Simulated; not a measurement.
This script makes vertical energies of changing the electron count of C3H5I, SMILES C=C(C)I with the program through its Python package.

`c3h5i.py`
```python
"""Vertical ionisation energy of C3H5I."""

import dft as az
from ase import Atoms


def energy(molecule, charge=0, unpaired=0):
    calc = (
        molecule.calculation()
        .basis(gaussian="def2-TZVP")
        .functional("cam_b3lyp")
    )
    if charge:
        calc = calc.charge(charge)
    if unpaired:
        calc = calc.spin("collinear", total=unpaired)
    report = calc.run(threads=1).report
    if report["published_state_doubts"]:
        print("  doubts:", report["published_state_doubts"])
    return report["free_energy_ev"]


def main() -> None:
    atoms = Atoms(["C", "C", "C", "I", "H", "H", "H", "H", "H"], positions=[
        [-0.0982, 1.2601, -0.4566],
        [-0.2445, -0.0344, -0.4145],
        [0.2872, -0.8403, 0.7039],
        [-1.1192, -1.0606, -1.9379],
        [-0.5553, 1.8714, -1.3114],
        [0.3478, 1.883, 0.3161],
        [-0.4464, -1.4022, 1.2254],
        [1.1108, -1.5317, 0.3455],
        [0.8064, -0.1916, 1.5124],
    ])
    mol = az.Crystal.molecule_from_ase(atoms)

    # total-energy differences at one geometry
    parent = energy(mol, 0, 0)
    cation = energy(mol, 1, 1)
    print(f"E(N)   = {parent:.5f} eV")
    print(f"E(N-1) = {cation:.5f} eV  (1 unpaired)")
    print(f"vertical ionisation energy {cation - parent:.3f} eV")


if __name__ == "__main__":
    main()
```

What does it cost to change the electron count at this fixed geometry?

At this unrelaxed geometry removing an electron costs 9.10 eV.

What the script printed:

```console
$ python c3h5i.py
E(N)   = -11292.08581 eV
E(N-1) = -11282.99004 eV  (1 unpaired)
vertical ionisation energy 9.096 eV
```

What to keep in mind:
- The settings weren't tested for convergence.
- The geometry is a force-field or estimated start, not a minimum of this method, and the basis set is short of its limit. All parts are taken at fixed geometry, without zero-point energy. At an unrelaxed start these energies can be a whole eV from those at the minimum, and a small affinity can change sign.
- def2 sets replace the cores of elements past krypton by effective core potentials.
- Wall time of the script: 29 s on 1 thread of Arm Neoverse V1 (shared host), peak memory 0.59 GiB.
